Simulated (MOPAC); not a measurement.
# CH8O3Si2 (SMILES C[SiH](O)[SiH](O)O): a chain of runs, part 4 of 4

MOPAC 23.2.5. The steps go on from the part before.

**7. The doublet cation: a geometry optimisation at PM6-D3H4X (COSMO water) (run 6)**

File mol.mop:

```
PM6-D3H4X GNORM=0.01 EPS=78.4 CHARGE=1 UHF CYCLES=200 EF THREADS=1 AUX(PRECISION=6)


C 0.000000 1 0.000000 1 0.000000 1
Si 1.865686 1 0.000000 1 0.000000 1
O 2.436252 1 1.473017 1 0.000000 1
Si 2.489512 1 -1.495092 1 1.234188 1
O 1.773958 1 -1.665100 1 2.616344 1
O 4.037815 1 -1.754374 1 1.229406 1
H -0.384006 1 -1.047926 1 -0.105988 1
H -0.347677 1 0.601129 1 -0.876128 1
H -0.408164 1 0.447119 1 0.936328 1
H 2.326138 1 -0.626187 1 -1.258020 1
H 2.744950 1 2.330620 1 0.024787 1
H 1.893158 1 -2.482197 1 0.322599 1
H 1.455856 1 -1.794600 1 3.468437 1
H 4.935479 1 -1.923794 1 1.305448 1
```

Command:

```sh
$ mopac mol.mop
```

mol.out:

```text
MOPAC v23.2.5
PM6-D3H4X CALCULATION RESULTS

 *  PM6-D3H4   - CORRECT DISPERSION AND HYDROGEN BOND TERMS USING THE D3H4 METHOD
 *  UHF        - UNRESTRICTED HARTREE-FOCK CALCULATION
 *
 *
 *
 *                 CHARGE ON SYSTEM = +1
 *
 *
 *
 *  EPS=78.4   - USE COSMO IMPLICIT SOLVATION MODEL
 *  EF         - USE EF ROUTINE FOR MINIMUM SEARCH
 *  THREADS=1  - MULTI-THREADING NOT USED
 *  CYCLES=    - DO A MAXIMUM OF 200 STEPS
 *  GNORM      - EXIT WHEN GRADIENT NORM DROPS BELOW 0.010
 *  AUX        - OUTPUT AUXILIARY INFORMATION
PM6-D3H4X GNORM=0.01 EPS=78.4 CHARGE=1 UHF CYCLES=200 EF THREADS=1 AUX(PRECISION=6)

   ATOM   CHEMICAL          X               Y               Z
  NUMBER   SYMBOL      (ANGSTROMS)     (ANGSTROMS)     (ANGSTROMS)

     1       C          0.00000000  *   0.00000000  *   0.00000000  *
     2      Si          1.86568600  *   0.00000000  *   0.00000000  *
     3       O          2.43625200  *   1.47301700  *   0.00000000  *
     4      Si          2.48951200  *  -1.49509200  *   1.23418800  *
     5       O          1.77395800  *  -1.66510000  *   2.61634400  *
     6       O          4.03781500  *  -1.75437400  *   1.22940600  *
     7       H         -0.38400600  *  -1.04792600  *  -0.10598800  *
     8       H         -0.34767700  *   0.60112900  *  -0.87612800  *
     9       H         -0.40816400  *   0.44711900  *   0.93632800  *
    10       H          2.32613800  *  -0.62618700  *  -1.25802000  *
    11       H          2.74495000  *   2.33062000  *   0.02478700  *
    12       H          1.89315800  *  -2.48219700  *   0.32259900  *
    13       H          1.45585600  *  -1.79460000  *   3.46843700  *
    14       H          4.93547900  *  -1.92379400  *   1.30544800  *

          CARTESIAN COORDINATES

    NO.       ATOM           X           Y           Z

     1         C          0.0000      0.0000      0.0000
     2        Si          1.8657      0.0000      0.0000
     3         O          2.4363      1.4730      0.0000
     4        Si          2.4895     -1.4951      1.2342
     5         O          1.7740     -1.6651      2.6163
     6         O          4.0378     -1.7544      1.2294
     7         H         -0.3840     -1.0479     -0.1060
     8         H         -0.3477      0.6011     -0.8761
     9         H         -0.4082      0.4471      0.9363
    10         H          2.3261     -0.6262     -1.2580
    11         H          2.7450      2.3306      0.0248
    12         H          1.8932     -2.4822      0.3226
    13         H          1.4559     -1.7946      3.4684
    14         H          4.9355     -1.9238      1.3054

           Empirical Formula: C H8 O3 Si2  =    14 atoms

      MOLECULAR POINT GROUP   :   C1

          UHF CALCULATION, NO. OF ALPHA ELECTRONS =   19
                           NO. OF BETA  ELECTRONS =   18

          Geometry optimization using EF

          DIAGONAL MATRIX USED AS START HESSIAN

 CYCLE:     1 TIME:   0.039 TIME LEFT:  2.00D  GRAD.:    60.845 HEAT: -125.6322
 CYCLE:     2 TIME:   0.031 TIME LEFT:  2.00D  GRAD.:    45.276 HEAT: -127.5134
 CYCLE:     3 TIME:   0.031 TIME LEFT:  2.00D  GRAD.:    22.441 HEAT: -128.3748
 CYCLE:     4 TIME:   0.016 TIME LEFT:  2.00D  GRAD.:    22.626 HEAT: -128.5027
 CYCLE:     5 TIME:   0.016 TIME LEFT:  2.00D  GRAD.:    12.325 HEAT: -128.9779
 CYCLE:     6 TIME:   0.012 TIME LEFT:  2.00D  GRAD.:    19.116 HEAT: -129.0737
 CYCLE:     7 TIME:   0.020 TIME LEFT:  2.00D  GRAD.:    20.196 HEAT: -129.2466
 CYCLE:     8 TIME:   0.012 TIME LEFT:  2.00D  GRAD.:    11.639 HEAT: -129.5419
 CYCLE:     9 TIME:   0.016 TIME LEFT:  2.00D  GRAD.:     8.474 HEAT: -129.7365
 CYCLE:    10 TIME:   0.016 TIME LEFT:  2.00D  GRAD.:    10.461 HEAT: -129.7815
 CYCLE:    11 TIME:   0.016 TIME LEFT:  2.00D  GRAD.:     8.014 HEAT: -130.0079
 CYCLE:    12 TIME:   0.016 TIME LEFT:  2.00D  GRAD.:     7.195 HEAT: -130.1409
 CYCLE:    13 TIME:   0.016 TIME LEFT:  2.00D  GRAD.:     7.677 HEAT: -130.2583
 CYCLE:    14 TIME:   0.012 TIME LEFT:  2.00D  GRAD.:     6.924 HEAT: -130.3650
 CYCLE:    15 TIME:   0.016 TIME LEFT:  2.00D  GRAD.:     6.777 HEAT: -130.4197
 CYCLE:    16 TIME:   0.016 TIME LEFT:  2.00D  GRAD.:     4.315 HEAT: -130.4934
 CYCLE:    17 TIME:   0.027 TIME LEFT:  2.00D  GRAD.:     2.689 HEAT: -130.5083
 CYCLE:    18 TIME:   0.016 TIME LEFT:  2.00D  GRAD.:     2.358 HEAT: -130.5349
 CYCLE:    19 TIME:   0.012 TIME LEFT:  2.00D  GRAD.:     2.578 HEAT: -130.5756
 CYCLE:    20 TIME:   0.043 TIME LEFT:  2.00D  GRAD.:     1.942 HEAT: -130.5710
 CYCLE:    21 TIME:   0.031 TIME LEFT:  2.00D  GRAD.:     2.066 HEAT: -130.5818
 CYCLE:    22 TIME:   0.016 TIME LEFT:  2.00D  GRAD.:     1.721 HEAT: -130.5760
 CYCLE:    23 TIME:   0.020 TIME LEFT:  2.00D  GRAD.:     1.857 HEAT: -130.6080
 CYCLE:    24 TIME:   0.035 TIME LEFT:  2.00D  GRAD.:     1.707 HEAT: -130.6029
 CYCLE:    25 TIME:   0.016 TIME LEFT:  2.00D  GRAD.:     4.338 HEAT: -130.6116
 CYCLE:    26 TIME:   0.016 TIME LEFT:  2.00D  GRAD.:     2.342 HEAT: -130.6169
 CYCLE:    27 TIME:   0.012 TIME LEFT:  2.00D  GRAD.:     2.380 HEAT: -130.6466
 CYCLE:    28 TIME:   0.016 TIME LEFT:  2.00D  GRAD.:     1.356 HEAT: -130.6553
 CYCLE:    29 TIME:   0.016 TIME LEFT:  2.00D  GRAD.:     1.271 HEAT: -130.6553
 CYCLE:    30 TIME:   0.016 TIME LEFT:  2.00D  GRAD.:     1.303 HEAT: -130.6532
 CYCLE:    31 TIME:   0.020 TIME LEFT:  2.00D  GRAD.:     2.545 HEAT: -130.6697
 CYCLE:    32 TIME:   0.016 TIME LEFT:  2.00D  GRAD.:     1.695 HEAT: -130.7000
 CYCLE:    33 TIME:   0.012 TIME LEFT:  2.00D  GRAD.:     1.203 HEAT: -130.6965
 CYCLE:    34 TIME:   0.020 TIME LEFT:  2.00D  GRAD.:     1.550 HEAT: -130.7209
 CYCLE:    35 TIME:   0.012 TIME LEFT:  2.00D  GRAD.:     1.650 HEAT: -130.7189
 CYCLE:    36 TIME:   0.051 TIME LEFT:  2.00D  GRAD.:     1.473 HEAT: -130.7549
 CYCLE:    37 TIME:   0.012 TIME LEFT:  2.00D  GRAD.:     1.257 HEAT: -130.7626
 CYCLE:    38 TIME:   0.098 TIME LEFT:  2.00D  GRAD.:     0.956 HEAT: -130.7644

     TRUST RADIUS NOW LESS THAN  0.00010 OPTIMIZATION TERMINATING
      THE GEOMETRY MAY NOT BE COMPLETELY OPTIMIZED
      (TO CONTINUE, ADD 'LET DDMIN=0.0' TO THE KEYWORD LINE)

 -------------------------------------------------------------------------------
 PM6-D3H4X GNORM=0.01 EPS=78.4 CHARGE=1 UHF CYCLES=200 EF THREADS=1 AUX(PRECISION=6)

     GEOMETRY OPTIMISED USING EIGENVECTOR FOLLOWING (EF).
     SCF FIELD WAS ACHIEVED

                              PM6-D3H4X CALCULATION

          FINAL HEAT OF FORMATION =       -130.76440 KCAL/MOL =    -547.11825 KJ/MOL
          VAN DER WAALS AREA      =        147.25 SQUARE ANGSTROMS

          DIELECTRIC ENERGY       =         -2.28522 EV
          COSMO AREA              =        147.25 SQUARE ANGSTROMS
          COSMO VOLUME            =        142.40 CUBIC ANGSTROMS

          GRADIENT NORM           =          0.95643          =       0.25562 PER ATOM
          IONIZATION POTENTIAL    =          8.746614 EV
          ALPHA SOMO LUMO (EV)    =         -8.747 -0.681
          BETA  SOMO LUMO (EV)    =        -10.625 -2.988
          NO. OF ALPHA ELECTRONS  =         19
          NO. OF BETA  ELECTRONS  =         18
          MOLECULAR WEIGHT        =        124.2434         POINT GROUP:  C1

          MOLECULAR DIMENSIONS (Angstroms)

            Atom       Atom       Distance
            H    14    H     8     6.19153
            H    13    H    10     4.88225
            H    11    H    12     4.63580

          SCF CALCULATIONS        =         64

          WALL-CLOCK TIME         =      0.996 SECONDS
          COMPUTATION TIME        =      0.987 SECONDS

   ATOM   CHEMICAL          X               Y               Z
  NUMBER   SYMBOL      (ANGSTROMS)     (ANGSTROMS)     (ANGSTROMS)

     1       C         -0.00887000  *  -0.06518422  *   0.00803542  *
     2      Si          1.81984407  *  -0.02956436  *  -0.10848508  *
     3       O          2.50254191  *   1.34776826  *   0.18341535  *
     4      Si          2.50568416  *  -1.53344877  *   1.24617474  *
     5       O          1.72646596  *  -1.47530203  *   2.59167735  *
     6       O          4.04219239  *  -1.71958846  *   1.12955450  *
     7       H         -0.37752288  *  -1.09579932  *  -0.25667120  *
     8       H         -0.37874581  *   0.66564215  *  -0.76557750  *
     9       H         -0.42207789  *   0.23279825  *   1.00275866  *
    10       H          2.39527206  *  -0.54844454  *  -1.34573886  *
    11       H          2.86121984  *   2.17114156  *   0.39548760  *
    12       H          1.87383586  *  -2.54481476  *   0.40135026  *
    13       H          1.39100175  *  -1.41014424  *   3.45483522  *
    14       H          4.96765551  *  -1.77842566  *   1.17801268  *

                             CARTESIAN COORDINATES

   1    C       -0.008870004    -0.065184218     0.008035419
   2   Si        1.819844071    -0.029564365    -0.108485076
   3    O        2.502541905     1.347768261     0.183415350
   4   Si        2.505684155    -1.533448766     1.246174735
   5    O        1.726465965    -1.475302027     2.591677352
   6    O        4.042192388    -1.719588463     1.129554505
   7    H       -0.377522883    -1.095799324    -0.256671200
   8    H       -0.378745807     0.665642151    -0.765577497
   9    H       -0.422077888     0.232798251     1.002758662
  10    H        2.395272060    -0.548444543    -1.345738863
  11    H        2.861219839     2.171141564     0.395487596
  12    H        1.873835862    -2.544814763     0.401350263
  13    H        1.391001751    -1.410144238     3.454835222
  14    H        4.967655514    -1.778425663     1.178012679

           Empirical Formula: C H8 O3 Si2  =    14 atoms

      MOLECULAR POINT GROUP   :   C1

          ALPHA EIGENVALUES
 -30.85222 -30.41913 -30.25650 -24.84287 -22.19376 -20.74210 -19.44498 -16.04707
 -15.06241 -14.83401 -14.50480 -14.37046 -14.24012 -13.95006 -13.57950 -13.41426
 -12.48232 -10.99454  -8.74661  -0.68071  -0.11695   0.54846   1.16680   1.56785
   1.64840   1.90650   2.29405   2.34265   2.38625   2.51442   3.01240   3.38049
   4.39963   4.50807   4.64492   4.85356   5.74040   5.83214   6.41790   6.51775
   6.54672   6.84667

           BETA EIGENVALUES
 -30.78430 -30.31400 -30.16088 -24.77447 -22.06309 -20.65230 -19.38873 -15.71584
 -14.91927 -14.76592 -14.33108 -14.19961 -14.12392 -13.86223 -13.51230 -13.34374
 -11.76862 -10.62520  -2.98808  -0.59738   0.00132   0.91763   1.19173   1.64459
   1.65146   1.83207   2.34421   2.39437   2.42430   2.52323   3.16746   3.56420
   4.47063   4.60425   4.94005   5.24908   5.76523   5.84698   6.45467   6.56042
   6.59339   6.86494

              NET ATOMIC CHARGES AND DIPOLE CONTRIBUTIONS

  ATOM NO.   TYPE          CHARGE      No. of ELECS.   s-Pop       p-Pop       d-Pop
    1          C          -0.787237        4.7872     1.09646     3.69078
    2         Si           0.664924        3.3351     1.07055     1.29447     0.97005
    3          O          -0.480308        6.4803     1.55999     4.92032
    4         Si           0.565098        3.4349     1.01684     1.16970     1.24836
    5          O          -0.464677        6.4647     1.56912     4.89555
    6          O          -0.452198        6.4522     1.56547     4.88673
    7          H           0.221795        0.7782     0.77820
    8          H           0.219627        0.7804     0.78037
    9          H           0.212718        0.7873     0.78728
   10          H           0.031069        0.9689     0.96893
   11          H           0.390807        0.6092     0.60919
   12          H           0.091756        0.9082     0.90824
   13          H           0.392726        0.6073     0.60727
   14          H           0.393903        0.6061     0.60610
 DIPOLE           X         Y         Z       TOTAL
 POINT-CHG.     1.296    -0.434    -0.060     1.368
 HYBRID        -0.128     1.038     1.404     1.751
 SUM            1.169     0.604     1.344     1.881

          ATOMIC ORBITAL ELECTRON POPULATIONS

     Atom    s        px        py        pz      x^2-y^2     xz        z^2       yz        xy
    1  C   1.09646   1.30852   1.18866   1.19359
    2 Si   1.07055   0.46651   0.32474   0.50323   0.24580   0.13378   0.15413   0.25016   0.18617
    3  O   1.55999   1.71470   1.45589   1.74972
    4 Si   1.01684   0.36727   0.42401   0.37843   0.21587   0.30827   0.19261   0.27898   0.25263
    5  O   1.56912   1.69525   1.75583   1.44448
    6  O   1.56547   1.38300   1.74951   1.75421
    7  H   0.77820
    8  H   0.78037
    9  H   0.78728
   10  H   0.96893
   11  H   0.60919
   12  H   0.90824
   13  H   0.60727
   14  H   0.60610

                    (SZ)    =    0.500000
                    (S**2)  =    0.757126

          ATOMIC ORBITAL SPIN POPULATIONS

    Atom   Total    s     px     py     pz   x^2-y^2  xz     z^2    yz     xy
         Atomic
    1  C  0.0710  0.007  0.056  0.002  0.006
    2 Si  0.2784  0.021  0.012  0.003  0.095  0.004  0.029  0.006  0.094  0.014
    3  O  0.0328  0.006  0.001  0.011  0.015
    4 Si  0.3252  0.021 -0.003  0.114 -0.003  0.028 -0.003  0.002  0.132  0.037
    5  O  0.0203  0.004  0.002  0.013  0.002
    6  O  0.0193  0.003  0.001  0.015  0.000
    7  H -0.0009 -0.001
    8  H  0.0002  0.000
    9  H -0.0023 -0.002
   10  H  0.0682  0.068
   11  H -0.0003 -0.000
   12  H  0.1873  0.187
   13  H  0.0006  0.001
   14  H  0.0003  0.000

 *                    *
 * JOB ENDED NORMALLY *
 *                    *

 TOTAL JOB TIME:             1.00 SECONDS

 == MOPAC DONE ==
```

Wall time 1 s (1 thread of Arm Neoverse N1, shared host).

The path in brief:

| step | energy from the first frame kept (eV) | largest force (eV/Å) |
| --- | --- | --- |
| 0 | 0.0000 | 1.8621 |
| 2 | -0.1189 | 0.4500 |
| 4 | -0.1451 | 0.2749 |
| 6 | -0.1567 | 0.3855 |
| 8 | -0.1780 | 0.1471 |
| 10 | -0.1897 | 0.1550 |
| 12 | -0.2006 | 0.1590 |
| 14 | -0.2076 | 0.1560 |
| 16 | -0.2114 | 0.0446 |
| 18 | -0.2144 | 0.0470 |
| 20 | -0.2146 | 0.0481 |
| 22 | -0.2158 | 0.0349 |
| 24 | -0.2159 | 0.0997 |
| 26 | -0.2174 | 0.0706 |
| 28 | -0.2178 | 0.0275 |
| 30 | -0.2184 | 0.0513 |
| 32 | -0.2196 | 0.0229 |
| 34 | -0.2206 | 0.0365 |
| 36 | -0.2225 | 0.0235 |
| 37 | -0.2226 | 0.0180 |

After the run. Bond lengths: C1–Si2 1.833 Å, Si2–O3 1.565 Å, Si2–Si4 2.137 Å, Si4–O5 1.556 Å, Si4–O6 1.552 Å, C1–H7 1.126 Å, C1–H8 1.127 Å, C1–H9 1.118 Å, Si2–H10 1.460 Å, O3–H11 0.923 Å, Si4–H12 1.461 Å, O5–H13 0.928 Å, O6–H14 0.929 Å. Some angles: C1–Si2–O3 116.1°, C1–Si2–Si4 105.4°, O3–Si2–Si4 111.2°, Si2–Si4–O5 111.2°, Si2–Si4–O6 110.8°, O5–Si4–O6 124.4°, C1–Si2–H10 116.1°, O3–Si2–H10 107.4°, Si4–Si2–H10 99.2°, Si2–C1–H7 109.2°.

**8. Summary of results**

This closing draws on all 4 parts.

```
                                                                    quantity            value
                                             run 1, PM6-D3H4X: dipole moment           2.51 D
                                               run 1, PM6-D3H4X: HOMO energy         -8.42 eV
                                               run 1, PM6-D3H4X: LUMO energy         -0.45 eV
                                             run 1, PM6-D3H4X: HOMO–LUMO gap          7.97 eV
                                         run 1, PM6-D3H4X: heat of formation  -262.4 kcal/mol
                                run 2, PM6-D3H4X: lowest harmonic wavenumber          57 cm⁻¹
                               run 2, PM6-D3H4X: highest harmonic wavenumber        2809 cm⁻¹
                                         run 2, PM6-D3H4X: zero-point energy     212.9 kJ/mol
                                    run 4, INDO/S(8 orbitals): dipole moment           1.11 D
                                      run 4, INDO/S(8 orbitals): HOMO energy         -8.91 eV
                                      run 4, INDO/S(8 orbitals): LUMO energy          0.13 eV
                                    run 4, INDO/S(8 orbitals): HOMO–LUMO gap          9.04 eV
run 4, INDO/S(8 orbitals): lowest excitation energy within this active space          5.27 eV
                                         doublet cation, run 5: total energy     -45.99700 Eh
                           doublet cation, run 5: HOMO energy (over α and β)         -9.18 eV
                           doublet cation, run 5: LUMO energy (over α and β)         -3.44 eV
                                    doublet cation, run 5: dispersion energy     -5.90 kJ/mol
                                    doublet cation, run 5: heat of formation  -125.6 kcal/mol
                                                 doublet cation, run 5: ⟨S²⟩            0.758
                           doublet cation, run 6: HOMO energy (over α and β)         -8.75 eV
                           doublet cation, run 6: LUMO energy (over α and β)         -2.99 eV
                                    doublet cation, run 6: heat of formation  -130.8 kcal/mol
                                                 doublet cation, run 6: ⟨S²⟩            0.757
                          vertical ionisation energy (to the doublet cation)         5.931 eV
```

In words: Removing an electron at fixed nuclei costs 5.93 eV (572 kJ/mol). The continuum is in equilibrium with both charges, so this lies below a true vertical value in solution, where the slow polarisation stays frozen. The optimisation (run 1, PM6-D3H4X) took 103 steps and changed the energy by -2.088 eV. All 36 modes (run 2, PM6-D3H4X) are real, so the shape is a minimum at this level. The brightest of the 11 transitions from the ground state lies at 9.98 eV (124 nm, f = 0.137); the lowest, at 5.27 eV, has f = 0.053. The optimisation (doublet cation, run 6) stopped short of its gradient threshold.
